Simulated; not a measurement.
**MnPbBr3: a trial structure relaxed**

Aim: relax MnPbBr3 from this start, cubic perovskite type (Pm-3m, No. 221), and see where it ends.

Program: an electronic-structure code. Level of theory: DFT PBE, scalar-relativistic, plane waves, PAW. These are calculated values, not measurements.

## 1. Starting point

Symmetry: Pm-3m, No. 221, cubic system. The conventional cell has a = 5.012 Å, b = 5.012 Å, c = 5.012 Å, α = 90.00°, β = 90.00°, γ = 90.00°. Around Mn (site symmetry m-3m) lie 12 Br at 3.54 Å. Around Pb (site symmetry m-3m) lie 6 Br at 2.51 Å. Around Br (site symmetry 4/mmm) lie 2 Pb at 2.51 Å and 4 Mn at 3.54 Å.

As a file:

```
CELL_PARAMETERS angstrom
5.01212 0.00000 0.00000
0.00000 5.01212 0.00000
0.00000 0.00000 5.01212
ATOMIC_POSITIONS crystal
Mn 0.00000 0.00000 0.00000
Pb 0.50000 0.50000 0.50000
Br 0.00000 0.50000 0.50000
Br 0.50000 0.00000 0.50000
Br 0.50000 0.50000 0.00000
```

## 2. Quick check of gap, pressure and forces

input.yaml

```yaml
crystal:
  lattice:
    - [5.0121249729, 0.0, 0.0]
    - [0.0, 5.0121249729, 0.0]
    - [0.0, 0.0, 5.0121249729]
  atoms:
    - { symbol: Mn, position: [0.0, 0.0, 0.0], spin: 4.0 }
    - { symbol: Pb, position: [0.5, 0.5, 0.5] }
    - { symbol: Br, position: [0.0, 0.5, 0.5] }
    - { symbol: Br, position: [0.5, 0.0, 0.5] }
    - { symbol: Br, position: [0.5, 0.5, 0.0] }
basis:
  ecutwfc: 420
kpoints:
  mp_grid: { grid: [4, 4, 4] }
hamiltonian:
  xc: pbe
scf:
  occupations: { method: gaussian, width: 0.1 }
  lower_state_search: "off"
output:
  forces: true
  stress: true
  eigenvalues: true
  populations: true
magnetization:
  spin_polarized: true
```

Started as:

```sh
$ dft run input.yaml --threads 1 --pin off --max-ram 2560MiB --backend cpu --events-out ev --progress --plain --runs-dir out
```

Standard output, cut to the lines that bear on the results:

```text
[...]
SCF converged after 12 iterations
Magnetization: 5.6875 μB (27.8438 up, 22.1563 down)
Absolute magnetization: 5.6878 μB (∫|ρ↑−ρ↓|, with the PAW one-centre terms)
Spin contamination: 0.0169 ħ² per cell (⟨S²⟩ above its minimum at these occupations)
Per-site moments (μB) at R_I (Å): [(5.157826340698272, 1.4619443670529628), (0.007467637775913486, 1.033750775660625), (0.05181832823310724, 1.033750775660625), (0.05181832823310744, 1.033750775660625), (0.05181832823310642, 1.033750775660625)]
Free energy (F): -24150.847197 eV
[...]
E sigma→0 (E₀):  -24150.835217 eV
Entropy (-TS):   -0.023961 eV (-4.792 meV/atom)
Fermi energy:    9.144832 eV
[...]
--- Forces (eV/Å), atoms counted from 1 ---
  atom   1  Mn    -0.00000000     0.00000000    -0.00000000
  atom   2  Pb     0.00000000     0.00000000     0.00000000
  atom   3  Br     0.00000000    -0.00000000    -0.00000000
  atom   4  Br    -0.00000000     0.00000000     0.00000000
  atom   5  Br     0.00000000     0.00000000     0.00000000
[...]
--- Stress (GPa, compression-positive) ---
       27.683717      -0.000000       0.000000
        0.000000      27.683717       0.000000
       -0.000000       0.000000      27.683717
  P = ⅓ Tr σ = 27.6837 GPa (276.837 kbar)
--- Band table (eV; the first three rows and the last of 20) ---
[...]
--- Löwdin populations: 5 sites ---
  site symbol       q [e]    m [muB]
     0     Mn     14.4615     5.4762
     1     Pb     13.6109     0.0106
     2     Br      7.1865     0.0549
     3     Br      7.1865     0.0549
     4     Br      7.1865     0.0549
  spilling = 0.007361 (of n_electrons = 50.000000)
```

It took 11 s on 1 thread of Intel Xeon Platinum 8259CL at 2.50GHz (Skylake/Cascade Lake), shared host; peak memory 0.47 GiB.

By site:

```csv
atom,moment in the atom's sphere (μB),Löwdin electrons
Mn1,5.16,14.46
Pb2,0.01,13.61
Br3,0.05,7.19
Br4,0.05,7.19
Br5,0.05,7.19
```

The Löwdin counts miss 0.37 of the 50 electrons, which the atomic orbitals do not span, so they are no charges.

The probe gives pressure 27.7 GPa, largest force 0.00 eV/Å, gap on this mesh none (metal). With stress or forces this large, a rough relaxation on a coarse mesh goes ahead of the careful one.

## 3. Rough relaxation on the coarse mesh

Edit input.yaml of step 2 so:

```diff
@@ -6,3 +6,3 @@
   atoms:
-    - { symbol: Mn, position: [0.0, 0.0, 0.0], spin: 4.0 }
+    - { symbol: Mn, position: [0.0, 0.0, 0.0], spin: 5.67 }
     - { symbol: Pb, position: [0.5, 0.5, 0.5] }
@@ -27 +27,6 @@
   spin_polarized: true
+relax:
+  adjacent_minimum: "off"
+  f_tol: 0.04
+  max_steps: 70
+  cell: { stress_tol: 0.4 }
```

Started as:

```sh
$ dft run input.yaml --threads 1 --pin off --max-ram 2560MiB --backend cpu --events-out ev --progress --plain --runs-dir out
```

Standard output:

```text
Warning: RAYON_NUM_THREADS=1 ignored (pool sized by the plan → 1); use --threads N
Engine: dft, x86_64-unknown-linux-gnu
Pseudopotentials: kind: paw
Pseudopotential: Mn, paw, valence charge 15, recommended cutoff 420 eV (normal), Mn.paw
Pseudopotential: Pb, paw, valence charge 14, recommended cutoff 420 eV (normal), Pb.paw
Pseudopotential: Br, paw, valence charge 7, recommended cutoff 420 eV (normal), Br.paw
Functional definition: PBE
  parameter kappa = 0.804
  parameter beta = 0.06672455060314922
  exchange = pbe_x(kappa = kappa, mu = beta*pi^2/3)
  correlation = pbe_c(beta = beta)
Crystal: 5 atoms, lattice volume = 125.912 Å³
Basis set: ecut = 420 eV, 2517 PW (Γ), exchange–correlation on 72×72×72 points (8 copies of the dense FFT grid, shifted against one another)
Bands: 34, of which v1, the nominal top of the filled ones, is band 25 counted from 1 (24 counted from 0)
Symmetry: 48 space group operations
Space group: Pm-3m (ITA 221), of the structure as read, at distance tolerance 5.0e-5 Å
Magnetic group: BNS 221.92 (UNI 1594), of the structure as read, at distance tolerance 5.0e-5 Å
k-points: 10 of 64
Non-local potential: Mn, projectors of the file, l = 0: 3, l = 1: 2, l = 2: 3, l = 3: 1
Non-local potential: Pb, projectors of the file, l = 0: 2, l = 1: 2, l = 2: 2, l = 3: 2
Non-local potential: Br, projectors of the file, l = 0: 2, l = 1: 2, l = 2: 2
PAW form: soft (Blöchl's): semilocal exchange-correlation on the pseudo side does not see the compensation charge
PAW one-centre angular grid: Mn, 590 points (default); XC on 64 Gauss nodes
PAW one-centre angular grid: Pb, 590 points (default); XC on 64 Gauss nodes
PAW one-centre angular grid: Br, 110 points (default); XC on 64 Gauss nodes
Initial density: superposition of atomic densities (chi_scale 0.1, normalization cell, long waves kept (reshape's long-wave potential 0.04 eV rms))
Starting moments: Σ|m| = 5.67 μB on 1 of 5 sites
Initial wavefunctions: pseudopotential atomic-orbital guess
Functional: x = pbe(κ = 0.804, μ = 0.2195149727645171), c = pbe(β = 0.06672455060314922)
SCF iter   1: F=—  HF=-24175.895954 eV  |F-HF|=—  |Δ(HF+E_count)|=         —  Δρ=3.74e-1 (↑4.08e-2 ↓3.74e-1)  dr2=2.77e2  dr2_m=3.50e1  M=0.456 μB ∫|m|=0.535 μB  β_m=0.30  ethr=3.10e-3  ⟨swp⟩=8.9  Hψ=3576  notcnv=0
preconditioner: auto → Kerker (q_TF=auto, 2.339 Å⁻¹)  [metal: Δε(μ)=0.006 eV  Ē_g=12.383 eV  σ=0.100 eV  W_gap=0.03  n_scr=26 (ndim 8)  ℏωp=21.4 eV  f_vac=0.000  D(μ)=12.06/eV (n_scr^D=170)]
spin=Collinear: Kerker preconditioning applied to the charge; magnetization (m = ρ↑ − ρ↓) channel mixes plain (no charge-response kernel on spin).
SCF iter   2: F=—  HF=-24154.085137 eV  |F-HF|=—  |Δ(HF+E_count)|=    2.18e1  Δρ=7.40e-2 (↑7.40e-2 ↓6.85e-2)  dr2=1.34e1  dr2_m=5.09e-1  M=5.650 μB ∫|m|=5.650 μB  β_m=1.00  ethr=3.10e-3  ⟨swp⟩=5.0  Hψ=2087  notcnv=0  defer=48
preconditioner: auto → Resta (q_TF=auto, 2.339 Å⁻¹)  ε∞=3.9  [insulator: Δε(μ)=0.150 eV  Ē_g=12.520 eV  σ=0.100 eV  W_gap=0.54  n_scr=26 (ndim 8)  ℏωp=21.4 eV  f_vac=0.000  D(μ)=1.59/eV (n_scr^D=6)  ε∞_Penn≈3.9]
spin=Collinear: Resta preconditioning applied to the charge; magnetization (m = ρ↑ − ρ↓) channel mixes plain (no charge-response kernel on spin).
SCF iter   3: F=—  HF=-24151.390914 eV  |F-HF|=—  |Δ(HF+E_count)|=    2.69e0  Δρ=4.57e-2 (↑2.54e-2 ↓4.57e-2)  dr2=3.51e0  dr2_m=1.91e-1  M=5.688 μB ∫|m|=5.688 μB  β_m=1.00  ethr=3.10e-3  ⟨swp⟩=3.9  Hψ=1602  notcnv=0  defer=61
SCF iter   4: F=—  HF=-24150.754375 eV  |F-HF|=—  |Δ(HF+E_count)|=   6.37e-1  Δρ=2.46e-2 (↑1.23e-2 ↓2.46e-2)  dr2=2.35e0  dr2_m=6.17e-2  M=5.274 μB ∫|m|=5.275 μB  β_m=0.30  ethr=3.10e-3  ⟨swp⟩=3.2  Hψ=1573  notcnv=0  defer=54
Mixer restart at iter 4: flushing history
spin-set hold released at iteration 4 (site moments contracting): the magnetisation degrees of freedom join the quasi-Newton model from the next iteration; the mixer history was flushed
SCF iter   5: F=—  HF=-24150.799259 eV  |F-HF|=—  |Δ(HF+E_count)|=   4.49e-2  Δρ=2.10e-2 (↑6.17e-3 ↓2.10e-2)  dr2=7.82e-1  dr2_m=7.45e-2  M=5.688 μB ∫|m|=5.693 μB  β_m=0.25  ethr=3.10e-3  ⟨swp⟩=2.8  Hψ=1140  notcnv=0  defer=54
SCF iter   6: F=—  HF=-24150.743633 eV  |F-HF|=—  |Δ(HF+E_count)|=   5.56e-2  Δρ=9.76e-3 (↑2.95e-3 ↓9.76e-3)  dr2=1.10e-1  dr2_m=3.22e-2  M=5.688 μB ∫|m|=5.688 μB  β_m=0.12  ethr=1.56e-3  ⟨swp⟩=2.1  Hψ=914  notcnv=0  defer=54
SCF iter   7: F=—  HF=-24150.764484 eV  |F-HF|=—  |Δ(HF+E_count)|=   2.09e-2  Δρ=4.32e-3 (↑2.74e-3 ↓4.32e-3)  dr2=2.14e-2  dr2_m=9.42e-3  M=5.687 μB ∫|m|=5.688 μB  β_m=0.35  ethr=2.20e-4  ⟨swp⟩=2.0  Hψ=779  notcnv=0  defer=54
SCF iter   8: F=—  HF=-24150.845037 eV  |F-HF|=—  |Δ(HF+E_count)|=   8.06e-2  Δρ=2.33e-3 (↑1.03e-3 ↓2.33e-3)  dr2=3.17e-2  dr2_m=1.45e-3  M=5.687 μB ∫|m|=5.688 μB  β_m=0.46  ethr=4.28e-5  ⟨swp⟩=2.4  Hψ=1303  notcnv=0  defer=54
SCF iter   9: F=—  HF=-24150.854560 eV  |F-HF|=—  |Δ(HF+E_count)|=   9.52e-3  Δρ=3.45e-3 (↑9.41e-4 ↓3.45e-3)  dr2=3.87e-2  dr2_m=3.56e-3  M=5.687 μB ∫|m|=5.689 μB  β_m=0.73  ethr=4.28e-5  ⟨swp⟩=2.3  Hψ=813  notcnv=0  defer=42
SCF iter  10: F=—  HF=-24150.847876 eV  |F-HF|=—  |Δ(HF+E_count)|=   6.68e-3  Δρ=1.22e-3 (↑3.02e-4 ↓1.22e-3)  dr2=4.78e-3  dr2_m=3.97e-4  M=5.687 μB ∫|m|=5.688 μB  β_m=0.86  ethr=4.28e-5  ⟨swp⟩=2.5  Hψ=925  notcnv=0  defer=42
SCF iter  11: F=—  HF=-24150.847262 eV  |F-HF|=—  |Δ(HF+E_count)|=   6.13e-4  Δρ=3.32e-4 (↑1.31e-4 ↓3.32e-4)  dr2=5.77e-4  dr2_m=2.04e-5  M=5.687 μB ∫|m|=5.688 μB  β_m=0.86  ethr=9.56e-6  ⟨swp⟩=1.8  Hψ=828  notcnv=0  defer=34
SCF iter  12: F=—  HF=-24150.847203 eV  |F-HF|=—  |Δ(HF+E_count)|=   5.93e-5  Δρ=9.03e-5 (↑5.62e-5 ↓9.03e-5)  dr2=7.64e-5  dr2_m=1.90e-6  M=5.687 μB ∫|m|=5.688 μB  β_m=0.93  ethr=1.15e-6  ⟨swp⟩=2.0  Hψ=865  notcnv=0  defer=34
SCF iter  13: F=—  HF=-24150.847196 eV  |F-HF|=—  |Δ(HF+E_count)|=   7.13e-6  Δρ=6.40e-5 (↑1.15e-5 ↓6.40e-5)  dr2=4.96e-6  dr2_m=1.39e-6  M=5.688 μB ∫|m|=5.688 μB  β_m=0.97  ethr=1.53e-7  ⟨swp⟩=2.0  Hψ=954  notcnv=0  defer=34
SCF iter  14: F=—  HF=-24150.847197 eV  |F-HF|=—  |Δ(HF+E_count)|=   1.34e-6  Δρ=1.68e-5 (↑6.35e-6 ↓1.68e-5)  dr2=6.96e-7  dr2_m=3.94e-8  M=5.688 μB ∫|m|=5.688 μB  β_m=0.98  ethr=9.91e-9  ⟨swp⟩=2.2  Hψ=1163  notcnv=0  defer=34
SCF iter  15: F=—  HF=-24150.847197 eV  |F-HF|=—  |Δ(HF+E_count)|=   1.10e-8  Δρ=8.49e-6 (↑2.54e-6 ↓8.49e-6)  dr2=1.37e-7  dr2_m=1.27e-8  M=5.688 μB ∫|m|=5.688 μB  β_m=0.95  ethr=1.39e-9  ⟨swp⟩=2.1  Hψ=956  notcnv=0  defer=34
SCF iter  16: F=-24150.847197 eV  HF=-24150.847197 eV  |F-HF|=2.06e-8  |Δ(HF+E_count)|=   1.79e-8  Δρ=4.16e-6 (↑1.22e-6 ↓4.16e-6)  dr2=3.24e-8  dr2_m=3.03e-9  M=5.688 μB ∫|m|=5.688 μB  ethr=2.00e-10  ⟨swp⟩=13.1  Hψ=3758  notcnv=0
SCF 1 converged in 16 iterations: F = -24150.847197 eV  dr2 = 3.24e-8
relax step   1: F+E_penalty+E_count = -24150.84719724 eV  Δ(F+E_penalty+E_count) = +0.000e0 eV  max|allowed force component| = 3.645e-29 eV/Å  Δτ_max = 0.0000 Å  P = +27.684 GPa  Ω = 125.912 Å³  (16 SCF iters, dr2 threshold 1.00e-7 eV, accepted)
[... from here on, the SCF cycles and remarks between the steps are left out ...]
relax step   2: F+E_penalty+E_count = -24153.28193556 eV  Δ(F+E_penalty+E_count) = -2.435e0 eV  max|allowed force component| = 3.613e-29 eV/Å  Δτ_max = 0.0000 Å  P = +14.270 GPa  Ω = 145.238 Å³  energy of the carried Pulay correction = -3.592e-3 eV  (10 SCF iters, dr2 threshold 5.00e-7 eV, accepted)
relax step   3: F+E_penalty+E_count = -24154.60630362 eV  Δ(F+E_penalty+E_count) = -1.324e0 eV  max|allowed force component| = 6.579e-29 eV/Å  Δτ_max = 0.0000 Å  P = +6.476 GPa  Ω = 166.448 Å³  energy of the carried Pulay correction = -6.993e-3 eV  (12 SCF iters, dr2 threshold 5.00e-7 eV, accepted)
relax step   4: F+E_penalty+E_count = -24155.13691817 eV  Δ(F+E_penalty+E_count) = -5.306e-1 eV  max|allowed force component| = 4.767e-29 eV/Å  Δτ_max = 0.0000 Å  P = +1.331 GPa  Ω = 189.339 Å³  energy of the carried Pulay correction = -1.016e-2 eV  (14 SCF iters, dr2 threshold 5.00e-7 eV, accepted)
relax step   5: F+E_penalty+E_count = -24155.16632557 eV  Δ(F+E_penalty+E_count) = -2.941e-2 eV  max|allowed force component| = 3.592e-29 eV/Å  Δτ_max = 0.0000 Å  P = +0.076 GPa  Ω = 196.315 Å³  energy of the carried Pulay correction = -1.104e-2 eV  (7 SCF iters, dr2 threshold 5.00e-7 eV, accepted)
relax step   6: F+E_penalty+E_count = -24155.28296441 eV  Δ(F+E_penalty+E_count) = -1.166e-1 eV  max|allowed force component| = 3.023e-29 eV/Å  Δτ_max = 0.0000 Å  P = +1.164 GPa  Ω = 196.315 Å³  stress off target by 1.16e0 GPa  SCF on the basis re-selected at this cell (its energy is not comparable with the rows above)  (8 SCF iters)
relax step   7: F+E_penalty+E_count = -24155.31481334 eV  Δ(F+E_penalty+E_count) = -3.185e-2 eV  max|allowed force component| = 3.240e-29 eV/Å  Δτ_max = 0.0000 Å  P = +0.396 GPa  Ω = 203.109 Å³  energy of the carried Pulay correction = -7.674e-4 eV  (7 SCF iters, dr2 threshold 5.00e-7 eV, accepted)
relax step   8: F+E_penalty+E_count = -24155.31549117 eV  Δ(F+E_penalty+E_count) = -6.778e-4 eV  max|allowed force component| = 1.467e-28 eV/Å  Δτ_max = 0.0000 Å  P = +0.393 GPa  Ω = 203.109 Å³  stress off target by 3.93e-1 GPa  SCF on the basis re-selected at this cell (its energy is not comparable with the rows above)  (4 SCF iters)
basis re-selected at this cell: Δ(F+E_penalty+E_count) = -6.778e-4 eV, ΔP = -0.003 GPa vs the last step (what re-selecting the basis moved, of the pressure what is left beyond the Pulay correction that the steps carried, after the strain that the cell walked since its last selection, with what the two solves' SCF thresholds leave and, on support functions, any second-order correction that the steps lacked; it is no measure of the basis error at this ecutwfc). This SCF's stress stands 3.93e-1 GPa from its target on what of the cell is left free (relax.cell.stress_tol is 4.00e-1 GPa) and its largest allowed force component is 1.47e-28 eV/Å (relax.f_tol is 4.00e-2 eV/Å): within both
SCF converged after 4 iterations
Magnetization: 5.9687 μB (27.9843 up, 22.0157 down)
Absolute magnetization: 5.9714 μB (∫|ρ↑−ρ↓|, with the PAW one-centre terms)
Spin contamination: 0.0047 ħ² per cell (⟨S²⟩ above its minimum at these occupations)
Per-site moments (μB) at R_I (Å): [(5.650784358167131, 1.7145586330768559), (0.0009870294739906071, 1.2123760361905824), (0.04156968396465013, 1.2123760361905824), (0.04156968396465009, 1.2123760361905824), (0.04156968396465053, 1.2123760361905824)]
Free energy (F): -24155.315491 eV
Harris-Foulkes:  -24155.315491 eV  (|F-HF|=3.41e-9)
Internal energy: -24155.309451 eV  (E = F + TS)
E sigma→0 (E₀):  -24155.312471 eV
Entropy (-TS):   -0.006040 eV (-1.208 meV/atom)
Fermi energy:    2.750937 eV
--- Per-component energies (eV) ---
  E_band       = -652.099572
  E_kinetic    = 977.055724
  E_local      = -5332.316649  (includes V_loc(G=0)·N_el)
  E_nonlocal   = 815.498963
  E_hartree    = 2070.395901
  E_xc         = -1121.022711
  E_vxc        = -578.898292  (∫ρ·V_xc dr)
  E_paw        = -18450.090568  (= ΣΔE_a)
  E_vpaw       = -674.231159  (= ΣTr[D̂ρ^β])
  E_aug_tail   = 0.000040  (compensation charges beyond the density's cutoff)
  E_ewald      = -3114.830152
  E_smearing   = -0.006040  (= −TS)
  E_closure    = -0.000000  (closes the sum)
  Σ components = -24155.315491   (vs F -24155.315491, Δ=0.00e0)
--- Forces (eV/Å), atoms counted from 1 ---
  atom   1  Mn     0.00000000     0.00000000    -0.00000000
  atom   2  Pb    -0.00000000    -0.00000000     0.00000000
  atom   3  Br    -0.00000000     0.00000000     0.00000000
  atom   4  Br    -0.00000000    -0.00000000     0.00000000
  atom   5  Br    -0.00000000    -0.00000000     0.00000000
  max |Σ_I F_I| component: 2.25e-28 eV/Å
--- Stress (GPa, compression-positive) ---
        0.392783      -0.000000      -0.000000
       -0.000000       0.392783       0.000000
       -0.000000       0.000000       0.392783
  P = ⅓ Tr σ = 0.3928 GPa (3.928 kbar)
--- Band table (eV; the first three rows and the last of 20) ---
  k-point 0 ↑: bands = ["-80.9567", "-49.6853", "-49.6853", "-49.6853", "-13.8345", "-13.8345", "-13.6752", "-13.6752", "-13.6752", "-11.7452", "-11.0359", "-11.0359", "-3.8955", "-1.8084", "-1.8084", "-1.7959", "-1.7959", "-1.7959", "-1.2717", "-1.2717", "-1.2717", "0.9351", "0.9351", "0.9351", "0.9545", "0.9545", "0.9545", "1.1189", "6.8356", "6.8356", "6.8356", "8.4775", "8.4775", "9.0135"]
[... 3 lines left out ...]
--- Relaxed structure (6 steps of the walk, 6 accepted, 2 SCFs on fresh bases) ---
  F+E_penalty+E_count = -24155.31549117 eV   max|allowed force component| = 1.467e-28 eV/Å   (the final SCF, on the basis selected at the relaxed cell)
  cell:  # Å, volume = 203.1095 Å³
    - [5.878186842136158, 2.186732957689674e-33, -5.649394503535891e-33]
    - [1.159570320683148e-33, 5.878186842136158, 8.345696425678021e-34]
    - [-2.567906592516314e-33, 4.493836536903551e-34, 5.878186842136158]
  atoms:
    - { symbol: Mn, position: [-2.1254059032159673e-35, -4.102713843751951e-37, -1.1607678189708921e-36] }
    - { symbol: Pb, position: [0.49999999999999994, 0.49999999999999994, 0.49999999999999994] }
    - { symbol: Br, position: [6.564342149444315e-36, 0.49999999999999994, 0.49999999999999994] }
    - { symbol: Br, position: [0.49999999999999994, -1.100728104131158e-37, 0.49999999999999994] }
    - { symbol: Br, position: [0.49999999999999994, 0.49999999999999994, 8.405560068736225e-37] }
--- Löwdin populations: 5 sites ---
  site symbol       q [e]    m [muB]
     0     Mn     14.1566     5.8151
     1     Pb     13.4771    -0.0017
     2     Br      7.4007     0.0431
     3     Br      7.4007     0.0431
     4     Br      7.4007     0.0431
  spilling = 0.003283 (of n_electrons = 50.000000)
```

Run time: 81 s. Hardware: 1 thread of Intel Xeon Platinum 8259CL at 2.50GHz (Skylake/Cascade Lake), shared host; peak memory 0.57 GiB.

Step by step:

```csv
step,energy from step 1 (eV/cell),largest force component (eV/Å),pressure (GPa),volume (Å³)
1,0.0000,0.0000,27.68,125.91
2,-2.4347,0.0000,14.27,145.24
3,-3.7591,0.0000,6.48,166.45
4,-4.2897,0.0000,1.33,189.34
5,-4.3191,0.0000,0.08,196.32
6,-4.4358,0.0000,1.16,196.32
7,-4.4676,0.0000,0.40,203.11
8,-4.4683,0.0000,0.39,203.11
```

Step 1 is the start. Steps 6, 8 each repeat the geometry before them on a plane-wave basis chosen anew, so the energy can jump there without any move.

|  | before | after | change |
| --- | --- | --- | --- |
| a (Å) | 5.012 | 5.878 | +17.3 % |
| b (Å) | 5.012 | 5.878 | +17.3 % |
| c (Å) | 5.012 | 5.878 | +17.3 % |
| volume (Å³/atom) | 25.18 | 40.62 | +61.3 % |
| shortest distance (Å) | 2.506 | 2.939 | +17.3 % |
| space group (0.01 Å) | Pm-3m | Pm-3m | same |

Forces and stress were held to the start's 48 operations: a distortion of lower symmetry was not tested.

By site:

```csv
atom,moment in the atom's sphere (μB),Löwdin electrons
Mn1,5.65,14.16
Pb2,0.00,13.48
Br3,0.04,7.40
Br4,0.04,7.40
Br5,0.04,7.40
```

The Löwdin counts miss 0.16 of the 50 electrons, which the atomic orbitals do not span, so they are no charges.

[end of part 1 of 2]
